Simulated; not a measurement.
# Sn2Ge62 defect cell: relaxing cell and atoms, part 2 of 3

The task, for Sn2Ge62 defect cell: 3 runs in a chain (relaxing cell and atoms).

DFT PBEsol, scalar-relativistic, plane waves, PAW, and further levels as typed in the inputs. Earlier steps stand in the parts before.

## 3. Relaxing cell and atoms: r2SCAN

Against the reference cell of the series, the lattice is replaced; atoms are rattled by 0.01 Å.

Input file input.yaml:

```yaml
crystal:
  lattice:
    - [11.349, 0.0, 0.0]
    - [0.0, 11.349, 0.0]
    - [0.0, 0.0, 11.349]
  atoms:
    - { symbol: Sn, position: [0.0003887809, 0.7497084588, 0.2521418373] }
    - { symbol: Sn, position: [-0.0002221272, 9.65811e-05, 0.5013943793] }
    - { symbol: Ge, position: [-0.0008011564, -0.0005213117, 0.0001653037] }
    - { symbol: Ge, position: [-0.0002906599, 0.2489490135, 0.2498194762] }
    - { symbol: Ge, position: [0.2496838233, 0.0005317399, 0.2485330967] }
    - { symbol: Ge, position: [0.2493830478, 0.2510145308, 0.0016365592] }
    - { symbol: Ge, position: [0.1236684469, 0.1255681976, 0.1241359522] }
    - { symbol: Ge, position: [0.1242449968, 0.3742317568, 0.3746277135] }
    - { symbol: Ge, position: [0.3758779979, 0.1256277392, 0.3750521141] }
    - { symbol: Ge, position: [0.3746798741, 0.3750028979, 0.124906661] }
    - { symbol: Ge, position: [0.000698787, 0.2494435002, 0.7499945414] }
    - { symbol: Ge, position: [0.2499109458, -4.60905e-05, 0.7502195944] }
    - { symbol: Ge, position: [0.2501741652, 0.2511761817, 0.4999234509] }
    - { symbol: Ge, position: [0.1263759206, 0.1247305022, 0.6245790542] }
    - { symbol: Ge, position: [0.1250887639, 0.3753131892, 0.8752375649] }
    - { symbol: Ge, position: [0.376138394, 0.1260039149, 0.8754356687] }
    - { symbol: Ge, position: [0.3747036424, 0.3749113452, 0.6262453943] }
    - { symbol: Ge, position: [0.0001949547, 0.498845032, -0.0006076] }
    - { symbol: Ge, position: [0.2494911329, 0.5010152478, 0.2499055741] }
    - { symbol: Ge, position: [0.251991459, 0.7505785703, 0.0001099716] }
    - { symbol: Ge, position: [0.1246160861, 0.6258566211, 0.124787901] }
    - { symbol: Ge, position: [0.1242738361, 0.8755006016, 0.3750112418] }
    - { symbol: Ge, position: [0.3760477229, 0.6249351544, 0.3724802291] }
    - { symbol: Ge, position: [0.3756955383, 0.873345457, 0.1263558517] }
    - { symbol: Ge, position: [0.001604868, 0.4996237277, 0.4989737405] }
    - { symbol: Ge, position: [-0.0012310107, 0.7507689264, 0.7498219066] }
    - { symbol: Ge, position: [0.2494727642, 0.4997855144, 0.7518402632] }
    - { symbol: Ge, position: [0.2503056827, 0.750657086, 0.5006845604] }
    - { symbol: Ge, position: [0.1258973664, 0.6259351938, 0.6243739832] }
    - { symbol: Ge, position: [0.1248103905, 0.8743296675, 0.8743733693] }
    - { symbol: Ge, position: [0.3760058223, 0.6245578857, 0.874930257] }
    - { symbol: Ge, position: [0.3743895265, 0.8744771321, 0.625694544] }
    - { symbol: Ge, position: [0.4996075161, -0.0004248129, 0.0004348909] }
    - { symbol: Ge, position: [0.5004409969, 0.2506982312, 0.2501504665] }
    - { symbol: Ge, position: [0.7484547177, 0.0005553762, 0.2504390953] }
    - { symbol: Ge, position: [0.7508971166, 0.249254147, 0.0022211716] }
    - { symbol: Ge, position: [0.6239141016, 0.1256405439, 0.1250404928] }
    - { symbol: Ge, position: [0.6245707704, 0.3757191227, 0.3747520221] }
    - { symbol: Ge, position: [0.8729420021, 0.1239714702, 0.3754032585] }
    - { symbol: Ge, position: [0.8769719496, 0.3736948108, 0.1249850689] }
    - { symbol: Ge, position: [0.501278292, 0.0005347346, 0.4996690274] }
    - { symbol: Ge, position: [0.4987470927, 0.2484305654, 0.7493409941] }
    - { symbol: Ge, position: [0.7496753815, -0.0019817765, 0.7485076438] }
    - { symbol: Ge, position: [0.7502675553, 0.2496396226, 0.4993348924] }
    - { symbol: Ge, position: [0.6246409206, 0.124283968, 0.6258172669] }
    - { symbol: Ge, position: [0.6264450208, 0.376827135, 0.8756254277] }
    - { symbol: Ge, position: [0.8756583422, 0.1262891845, 0.8765318079] }
    - { symbol: Ge, position: [0.8762910432, 0.3760681852, 0.6244407855] }
    - { symbol: Ge, position: [0.4985904498, 0.50077289, -8.2679e-05] }
    - { symbol: Ge, position: [0.4999509463, 0.7492163003, 0.2488536863] }
    - { symbol: Ge, position: [0.7512354979, 0.5004098167, 0.2490615626] }
    - { symbol: Ge, position: [0.7503440132, 0.750269275, 0.0004598198] }
    - { symbol: Ge, position: [0.6269678129, 0.6249694228, 0.1238724794] }
    - { symbol: Ge, position: [0.625032199, 0.8744304727, 0.3754833623] }
    - { symbol: Ge, position: [0.8751855163, 0.6253053148, 0.3745003514] }
    - { symbol: Ge, position: [0.8753645068, 0.8745503956, 0.1254557753] }
    - { symbol: Ge, position: [0.4997347739, 0.4990145331, 0.5004392666] }
    - { symbol: Ge, position: [0.499377836, 0.751272254, 0.7503903042] }
    - { symbol: Ge, position: [0.7504121114, 0.5000892984, 0.7499477029] }
    - { symbol: Ge, position: [0.7478969973, 0.7510768971, 0.4992828337] }
    - { symbol: Ge, position: [0.6258425957, 0.6244373861, 0.6248738863] }
    - { symbol: Ge, position: [0.6248024585, 0.8740849456, 0.8748487012] }
    - { symbol: Ge, position: [0.8754197252, 0.6246350531, 0.873886172] }
    - { symbol: Ge, position: [0.8744949198, 0.8752201228, 0.6260108398] }
scf:
  occupations: { method: gaussian, width: 0.05 }
output:
  forces: true
  stress: false
  eigenvalues: true
hamiltonian:
  xc: r2scan
relax:
  f_tol: 0.01
  max_steps: 80
  cell: { stress_tol: 0.03, fix: [shape] }
kpoints:
  mp_grid: { grid: [2, 2, 2] }
```

On the command line:

```console
$ dft run input.yaml --threads 8 --pin off --max-ram 24576MiB --backend cpu --events-out ev --progress --plain --runs-dir out
```

Log:

```text
Warning: RAYON_NUM_THREADS=8 ignored (pool sized by the plan → 8); use --threads N
[... 2 set-up lines as earlier in the session ...]
Pseudopotential: Sn, paw, valence charge 14, recommended cutoff 500 eV (meta_gga), Sn.paw
Pseudopotential: Ge, paw, valence charge 14, recommended cutoff 500 eV (meta_gga), Ge.paw
Functional definition: r2SCAN
  parameter k0 = 0.174
  parameter k1 = 0.065
  parameter a1 = 4.9479
  exchange = r2scan_x(k0 = k0, k1 = k1, a1 = a1)
  correlation = r2scan_c
Crystal: 64 atoms, lattice volume = 1461.749 Å³
Basis set: ecut = 500 eV, 37193 PW (Γ), exchange–correlation on 360×360×360 points (64 copies of the dense FFT grid, shifted against one another)
Bands: 538, of which v1, the nominal top of the filled ones, is band 448 counted from 1 (447 counted from 0)
[... 2 set-up lines as earlier in the session ...]
k-points: 8
[... 3 set-up lines as earlier in the session ...]
PAW frozen core: Sn, regenerated for the run's functional (the file was generated under x = pbe(κ = 0.804, μ = 0.2195149727645171), c = pbe(β = 0.06672455060314922))
PAW frozen core: Ge, regenerated for the run's functional (the file was generated under x = pbe(κ = 0.804, μ = 0.2195149727645171), c = pbe(β = 0.06672455060314922))
PAW one-centre angular grid: Sn, 590 points (default); XC on 249 of its mesh's 2787 points in the sphere
PAW one-centre angular grid: Ge, 590 points (default); XC on 160 Gauss nodes
[... 2 set-up lines as earlier in the session ...]
Functional: x = r2scan, c = r2scan; τ floored in thin density (d = 2e-4 eV/Å³)
SCF iter   1: F=—  HF=-278855.281701 eV  |F-HF|=—  |Δ(HF+E_count)|=         —  Δρ=6.66e-3  dr2=2.13e-1  dr2_τ=1.55e-1  ethr=1.77e-3  ⟨swp⟩=6.0  Hψ=15135  notcnv=0  defer=9
preconditioner: auto → Resta (q_TF=auto, 2.515 Å⁻¹)  ε∞=2.6  [insulator: Δε(μ)=0.291 eV  Ē_g=23.290 eV  σ=0.050 eV  W_gap=1.00  n_scr=388 (ndim 8)  ℏωp=29.1 eV  f_vac=0.075  D(μ)=0.00/eV (n_scr^D=0)  ε∞_Penn≈2.6]
SCF iter   2: F=—  HF=-278855.599474 eV  |F-HF|=—  |Δ(HF+E_count)|=   3.18e-1  Δρ=1.56e-3  dr2=1.40e-2  dr2_τ=8.24e-4  ethr=2.38e-5  ⟨swp⟩=2.0  Hψ=8591  notcnv=0  defer=665
SCF iter   3: F=—  HF=-278855.599521 eV  |F-HF|=—  |Δ(HF+E_count)|=   4.64e-5  Δρ=1.16e-3  dr2=6.21e-3  dr2_τ=7.54e-5  ethr=1.56e-6  ⟨swp⟩=2.0  Hψ=7173  notcnv=0  defer=665
SCF iter   4: F=—  HF=-278855.600906 eV  |F-HF|=—  |Δ(HF+E_count)|=   1.39e-3  Δρ=7.35e-5  dr2=4.15e-4  dr2_τ=2.42e-6  ethr=6.93e-7  ⟨swp⟩=2.0  Hψ=4663  notcnv=0  defer=665
SCF iter   5: F=—  HF=-278855.600816 eV  |F-HF|=—  |Δ(HF+E_count)|=   9.02e-5  Δρ=3.02e-5  dr2=5.06e-5  dr2_τ=3.52e-7  ethr=4.64e-8  ⟨swp⟩=2.0  Hψ=7223  notcnv=0  defer=665
SCF iter   6: F=—  HF=-278855.600965 eV  |F-HF|=—  |Δ(HF+E_count)|=   1.49e-4  Δρ=1.32e-5  dr2=2.54e-6  dr2_τ=3.61e-8  ethr=5.65e-9  ⟨swp⟩=2.0  Hψ=7223  notcnv=0  defer=665
SCF iter   7: F=—  HF=-278855.600966 eV  |F-HF|=—  |Δ(HF+E_count)|=   9.22e-7  Δρ=5.34e-6  dr2=3.60e-7  dr2_τ=5.87e-9  ethr=2.84e-10  ⟨swp⟩=2.0  Hψ=6703  notcnv=0  defer=665
SCF iter   8: F=-278855.600966 eV  HF=-278855.600966 eV  |F-HF|=9.55e-9  |Δ(HF+E_count)|=   3.10e-8  Δρ=1.08e-6  dr2=1.87e-8  dr2_τ=4.07e-10  ethr=1.12e-11  ⟨swp⟩=11.8  Hψ=22038  notcnv=0
SCF 1 converged in 8 iterations: F = -278855.600966 eV  dr2 = 1.87e-8
relax step   1: F+E_penalty+E_count = -278855.60096600 eV  Δ(F+E_penalty+E_count) = +0.000e0 eV  max|allowed force component| = 2.102e0 eV/Å  Δτ_max = 0.0000 Å  P = +1.322 GPa  Ω = 1461.749 Å³  fix = [alpha, beta, gamma, b/a, c/a]  reactions: b/a -0.002, c/a +0.002 GPa; alpha +0.079, beta +0.004, gamma -0.074 GPa/rad  (8 SCF iters, dr2 threshold 1.00e-7 eV, accepted)
[... 14 lines left out ...]
relax step   2: F+E_penalty+E_count = -278856.49444893 eV  Δ(F+E_penalty+E_count) = -8.935e-1 eV  max|allowed force component| = 3.603e-1 eV/Å  Δτ_max = 0.1960 Å  P = -0.179 GPa  Ω = 1486.421 Å³  energy of the carried Pulay correction = -7.501e-3 eV  fix = [alpha, beta, gamma, b/a, c/a]  reactions: b/a -0.005, c/a -0.005 GPa; alpha -0.001, beta -0.003, gamma -0.006 GPa/rad  (7 SCF iters, dr2 threshold 6.40e-6 eV, accepted)
[... 33 lines left out ...]
relax step   5: F+E_penalty+E_count = -278856.59509468 eV  Δ(F+E_penalty+E_count) = -6.630e-3 eV  max|allowed force component| = 4.391e-3 eV/Å  Δτ_max = 0.0000 Å  P = +0.003 GPa  Ω = 1482.960 Å³  fix = [alpha, beta, gamma, b/a, c/a]  reactions: b/a -0.007, c/a -0.007 GPa; alpha +0.010, beta +0.000, gamma +0.000 GPa/rad  stress off target by 2.54e-3 GPa on what of the cell is left free  SCF on the basis re-selected at this cell (its energy is not comparable with the rows above)  (7 SCF iters)
[... 1 line left out ...]
SCF converged after 7 iterations
Free energy (F): -278856.595095 eV
Harris-Foulkes:  -278856.595095 eV  (|F-HF|=1.16e-10)
Internal energy: -278856.594838 eV  (E = F + TS)
E sigma→0 (E₀):  -278856.594966 eV
Entropy (-TS):   -0.000257 eV (-0.004 meV/atom)
Fermi energy:    8.367597 eV
--- Per-component energies (eV) ---
  E_band       = -10198.909040
  E_kinetic    = 7254.788938
  E_local      = -156254.507273  (includes V_loc(G=0)·N_el)
  E_nonlocal   = 25974.150255
  E_hartree    = 68959.562638
  E_xc         = -5030.601288
  E_vxc        = -4415.438796  (∫ρ·V_xc dr)
  E_paw        = -134439.978795  (= ΣΔE_a)
  E_vpaw       = -20926.599050  (= ΣTr[D̂ρ^β])
  E_aug_tail   = 0.000995  (compensation charges beyond the density's cutoff)
  E_vtau       = 249.570853  (kinetic-family band-sum trace: ∫τ·v_τ [+ j·A + Jᵃ·Aᵃ] dr)
  E_ewald      = -85254.163473
  E_core_change = -65.846837  (= ΣΔE_core)
  E_smearing   = -0.000257  (= −TS)
  E_closure    = 0.000000  (closes the sum)
  Σ components = -278856.595095   (vs F -278856.595095, Δ=0.00e0)
--- Forces (eV/Å), atoms counted from 1 ---
  atom   1  Sn    -0.00329686     0.00338999     0.00356757
  atom   2  Sn    -0.00376225    -0.00348976    -0.00305138
  atom   3  Ge    -0.00022519     0.00066527    -0.00121201
  atom   4  Ge    -0.00032861     0.00128042    -0.00081922
  atom   5  Ge     0.00153416     0.00018469    -0.00034050
  atom   6  Ge     0.00009326     0.00062474    -0.00069915
  atom   7  Ge     0.00052065    -0.00048481     0.00080303
  atom   8  Ge    -0.00035437    -0.00019881     0.00007361
  atom   9  Ge     0.00030669    -0.00040304    -0.00068373
  atom  10  Ge    -0.00013052    -0.00071812    -0.00039544
  atom  11  Ge     0.00065842     0.00052436     0.00015544
  atom  12  Ge     0.00021217     0.00084262    -0.00021831
  atom  13  Ge    -0.00008768    -0.00025186     0.00116581
  atom  14  Ge     0.00332371    -0.00426593    -0.00403547
  atom  15  Ge     0.00034732    -0.00018875     0.00009717
  atom  16  Ge    -0.00000699     0.00039874     0.00044894
  atom  17  Ge    -0.00005337     0.00062792    -0.00002129
  atom  18  Ge     0.00089789    -0.00020037    -0.00005930
  atom  19  Ge     0.00019337     0.00031702    -0.00090558
  atom  20  Ge     0.00027781    -0.00103371     0.00041683
  atom  21  Ge     0.00324406     0.00414808     0.00439122
  atom  22  Ge     0.00292492    -0.00006830    -0.00032986
  atom  23  Ge     0.00044540     0.00062321     0.00073879
  atom  24  Ge     0.00022191     0.00068780     0.00061559
  atom  25  Ge     0.00025173    -0.00112782     0.00070235
  atom  26  Ge    -0.00009571    -0.00037180     0.00100311
  atom  27  Ge    -0.00003621    -0.00096802     0.00062894
  atom  28  Ge     0.00119458    -0.00051848     0.00032131
  atom  29  Ge     0.00055589     0.00086591    -0.00040542
  atom  30  Ge    -0.00044033     0.00015494    -0.00007319
  atom  31  Ge    -0.00018495    -0.00035023    -0.00090575
  atom  32  Ge     0.00028894    -0.00078218    -0.00057323
  atom  33  Ge    -0.00017361    -0.00169769    -0.00054851
  atom  34  Ge    -0.00002918     0.00053015     0.00144582
  atom  35  Ge    -0.00043178     0.00033525     0.00012866
  atom  36  Ge     0.00041213     0.00008511    -0.00038185
  atom  37  Ge    -0.00079509     0.00090309    -0.00093013
  atom  38  Ge    -0.00099334     0.00008880     0.00011579
  atom  39  Ge    -0.00081243     0.00038634     0.00169968
  atom  40  Ge    -0.00013550    -0.00087086    -0.00035424
  atom  41  Ge     0.00018718     0.00101989     0.00103534
  atom  42  Ge    -0.00051900     0.00001948    -0.00029359
  atom  43  Ge     0.00052869    -0.00088819    -0.00084744
  atom  44  Ge     0.00024771    -0.00115966    -0.00094064
  atom  45  Ge    -0.00051822    -0.00014461     0.00021418
  atom  46  Ge     0.00022628     0.00004637     0.00018558
  atom  47  Ge     0.00020396    -0.00001649     0.00108078
  atom  48  Ge    -0.00016204     0.00119490    -0.00039724
  atom  49  Ge    -0.00076822     0.00052692     0.00022592
  atom  50  Ge    -0.00024417    -0.00101507    -0.00098602
  atom  51  Ge     0.00047217     0.00070006     0.00106655
  atom  52  Ge     0.00019919     0.00078482     0.00072428
  atom  53  Ge    -0.00015382    -0.00024628     0.00016766
  atom  54  Ge     0.00042078     0.00002940    -0.00011481
  atom  55  Ge    -0.00100665     0.00001557    -0.00163320
  atom  56  Ge    -0.00148590    -0.00175756    -0.00033452
  atom  57  Ge    -0.00012962    -0.00046057    -0.00172047
  atom  58  Ge     0.00003920     0.00175925     0.00056100
  atom  59  Ge     0.00033710    -0.00068699     0.00047467
  atom  60  Ge    -0.00079545     0.00001475    -0.00012718
  atom  61  Ge    -0.00054423    -0.00104482     0.00134504
  atom  62  Ge    -0.00090460     0.00021994     0.00001285
  atom  63  Ge    -0.00005742    -0.00011819    -0.00106312
  atom  64  Ge    -0.00110927     0.00153249    -0.00021318
  max |Σ_I F_I| component: 5.30e-6 eV/Å
--- Stress (GPa, compression-positive) ---
        0.016076      -0.000047      -0.000006
       -0.000047      -0.004226      -0.009732
       -0.000006      -0.009732      -0.004224
  P = ⅓ Tr σ = 0.0025 GPa (0.025 kbar)
--- Band table (eV; the first three rows and the last of 8) ---
[... 4 lines left out ...]
--- Relaxed structure (4 steps of the walk, 4 accepted, 1 SCFs on fresh bases) ---
  F+E_penalty+E_count = -278856.59509468 eV   max|allowed force component| = 4.391e-3 eV/Å   (the final SCF, on the basis selected at the relaxed cell)
  cell:  # Å, volume = 1482.9599 Å³
    - [11.403630483170735, -4.601347132023021e-145, 1.0801930877832437e-145]
    - [-4.601347132023021e-145, 11.403630483170735, 3.6081647808309854e-144]
    - [1.0801930877832437e-145, 3.6081647808309854e-144, 11.403630483170735]
  atoms:
    - { symbol: Sn, position: [0.0001608794653105925, 0.7483601282994972, 0.2483984415351449] }
    - { symbol: Sn, position: [0.0001591075836992974, 0.0016612828307283934, 0.501685356346634] }
    - { symbol: Ge, position: [-0.0002717073515218235, 0.001981328099828545, -0.0018780117481017034] }
    - { symbol: Ge, position: [-0.00027037102063177666, 0.2519222941020834, 0.24808202814629607] }
    - { symbol: Ge, position: [0.25431110568126764, 0.0019066873922038202, 0.24814912203076253] }
    - { symbol: Ge, position: [0.2501557093464829, 0.24996470881973207, 0.00010018395564885394] }
    - { symbol: Ge, position: [0.12489301513690437, 0.12498673230811361, 0.1250647196490568] }
    - { symbol: Ge, position: [0.12480622525214546, 0.3750163232644956, 0.3750417903403372] }
    - { symbol: Ge, position: [0.37622106302341435, 0.12611778248677544, 0.3751221906652756] }
    - { symbol: Ge, position: [0.37601822275126745, 0.37400345561427906, 0.12510015088590987] }
    - { symbol: Ge, position: [0.00039225361493385217, 0.2518795123185771, 0.7519226903190916] }
    - { symbol: Ge, position: [0.2519575145152519, 0.00031750569701270557, 0.7520615639307056] }
    - { symbol: Ge, position: [0.25196978405839204, 0.25204264592351494, 0.5003388292428353] }
    - { symbol: Ge, position: [0.13151940256999978, 0.13229812987982278, 0.6323122838137097] }
    - { symbol: Ge, position: [0.12510875507528843, 0.37501738583027283, 0.8750406277158973] }
    - { symbol: Ge, position: [0.3760102967259863, 0.12495940902166261, 0.8760591034072552] }
    - { symbol: Ge, position: [0.37601713057492, 0.3760254623663009, 0.6250017202784218] }
    - { symbol: Ge, position: [0.0003823603470509522, 0.4981358358310534, -0.0018335196081142148] }
    - { symbol: Ge, position: [0.2519575948982028, 0.4979949859117338, 0.2497390670357139] }
    - { symbol: Ge, position: [0.2519651414001899, 0.7497207047016181, -0.001978672052293608] }
    - { symbol: Ge, position: [0.1315165785268506, 0.6177354967389769, 0.11775323526272809] }
    - { symbol: Ge, position: [0.13888842184900982, 0.8750115506319748, 0.3750453439677381] }
    - { symbol: Ge, position: [0.37622004464137515, 0.6239034608530871, 0.3749617480517014] }
    - { symbol: Ge, position: [0.37622664550113166, 0.8749356843184838, 0.12393947826233029] }
    - { symbol: Ge, position: [-0.00028111066949761815, 0.49809108415162623, 0.5020102579193763] }
    - { symbol: Ge, position: [-0.0002696457404425964, 0.7480375827379122, 0.7519629129517384] }
    - { symbol: Ge, position: [0.25015520338727426, 0.5000771547433428, 0.7499888183812935] }
    - { symbol: Ge, position: [0.2543213763624729, 0.7481247086449409, 0.5019372844346635] }
    - { symbol: Ge, position: [0.12489202975643533, 0.6250377566810811, 0.6250069371503966] }
    - { symbol: Ge, position: [0.12480814180924735, 0.8750118540222485, 0.8750401340421482] }
    - { symbol: Ge, position: [0.3760174271786588, 0.6250650000659977, 0.874039393591289] }
    - { symbol: Ge, position: [0.3762244783315231, 0.8750967007303068, 0.6261565201395785] }
    - { symbol: Ge, position: [0.5000216621088776, 5.756731161837537e-5, -0.00013668069169013036] }
    - { symbol: Ge, position: [0.500020994425512, 0.2501897854793627, 0.2500029194024546] }
    - { symbol: Ge, position: [0.745842781616801, 0.0023396317726350887, 0.24770839188515759] }
    - { symbol: Ge, position: [0.7500409505921555, 0.2501939938624396, -0.00012524522464827452] }
    - { symbol: Ge, position: [0.6228539370735479, 0.12620581949973123, 0.12385058875100634] }
    - { symbol: Ge, position: [0.6231430675540489, 0.3750147219642299, 0.3750407147387311] }
    - { symbol: Ge, position: [0.8686190667028748, 0.13130965766087438, 0.36833076320896] }
    - { symbol: Ge, position: [0.8751592252164964, 0.3760855151443568, 0.12411442330452802] }
    - { symbol: Ge, position: [0.500104953050508, 5.195713490842042e-5, 0.5000817444442303] }
    - { symbol: Ge, position: [0.5001796145920818, 0.2500016860892475, 0.7500427381568165] }
    - { symbol: Ge, position: [0.7481672156939256, -0.0003067006435212596, 0.751803896420417] }
    - { symbol: Ge, position: [0.7481798487837441, 0.2517846713803177, 0.4997212424077062] }
    - { symbol: Ge, position: [0.6251310809421999, 0.1248456344661664, 0.6248622879155726] }
    - { symbol: Ge, position: [0.6251385775719317, 0.3750134522622114, 0.8750353609824758] }
    - { symbol: Ge, position: [0.87514754787409, 0.12595317802718195, 0.8739720145978571] }
    - { symbol: Ge, position: [0.8751582306093725, 0.37393833231175366, 0.6259968971113409] }
    - { symbol: Ge, position: [0.5001847622994389, 0.5000103059322852, 4.5397844101588444e-5] }
    - { symbol: Ge, position: [0.5001092476920204, 0.7499722996616464, 0.2500063256186803] }
    - { symbol: Ge, position: [0.748168070671581, 0.4982574888694779, 0.2503603953487301] }
    - { symbol: Ge, position: [0.748181480660179, 0.7503458777851956, -0.0017148683405210665] }
    - { symbol: Ge, position: [0.6251277967367563, 0.6251927636644279, 0.12520731147703348] }
    - { symbol: Ge, position: [0.6248930000265769, 0.8750110396606063, 0.37504688495713395] }
    - { symbol: Ge, position: [0.8686231280102902, 0.6187093424790009, 0.38175473564929385] }
    - { symbol: Ge, position: [0.8686391299067264, 0.8817285705728026, 0.1187484947468945] }
    - { symbol: Ge, position: [0.5000174669634737, 0.4998297981007143, 0.5000860651724915] }
    - { symbol: Ge, position: [0.5000189719293284, 0.7499653204791973, 0.7502237062524245] }
    - { symbol: Ge, position: [0.7500343540930192, 0.49985335231728006, 0.7502084699267227] }
    - { symbol: Ge, position: [0.7458591571584807, 0.7476898675719618, 0.5023787167245732] }
    - { symbol: Ge, position: [0.622848984787178, 0.6238305515948015, 0.6262197773371314] }
    - { symbol: Ge, position: [0.6231410394922456, 0.8750106511461881, 0.87504247097793] }
    - { symbol: Ge, position: [0.875150935442223, 0.624075190397095, 0.8761189484963844] }
    - { symbol: Ge, position: [0.8686356074397227, 0.8683071916245224, 0.6313559129549123] }
```

It took 11 min on 8 threads of Intel Xeon Platinum 8488C (Sapphire Rapids), shared host; peak memory 18 GiB.

Relaxation path:

```
step  energy from step 1 (eV/cell)  largest force component (eV/Å)  pressure (GPa)  volume (Å³)
   1                        0.0000                          2.1017            1.32      1461.75
   2                       -0.8935                          0.3603           -0.18      1486.42
   3                       -0.9857                          0.0578            0.04      1482.23
   4                       -0.9875                          0.0044            0.00      1482.96
   5                       -0.9941                          0.0044            0.00      1482.96
```

Step 1 is the start. Step 5 repeats the geometry before it on a plane-wave basis chosen anew for that cell, so its energy need not be comparable with the rows above.

|  | before | after | change |
| --- | --- | --- | --- |
| a (Å) | 11.349 | 11.404 | +0.5 % |
| b (Å) | 11.349 | 11.404 | +0.5 % |
| c (Å) | 11.349 | 11.404 | +0.5 % |
| volume (Å³/atom) | 22.84 | 23.17 | +1.5 % |
| shortest distance (Å) | 2.424 | 2.433 | +0.4 % |
| space group (0.01 Å) | P1 | Cmm2 | changed |

[end of part 2 of 3]
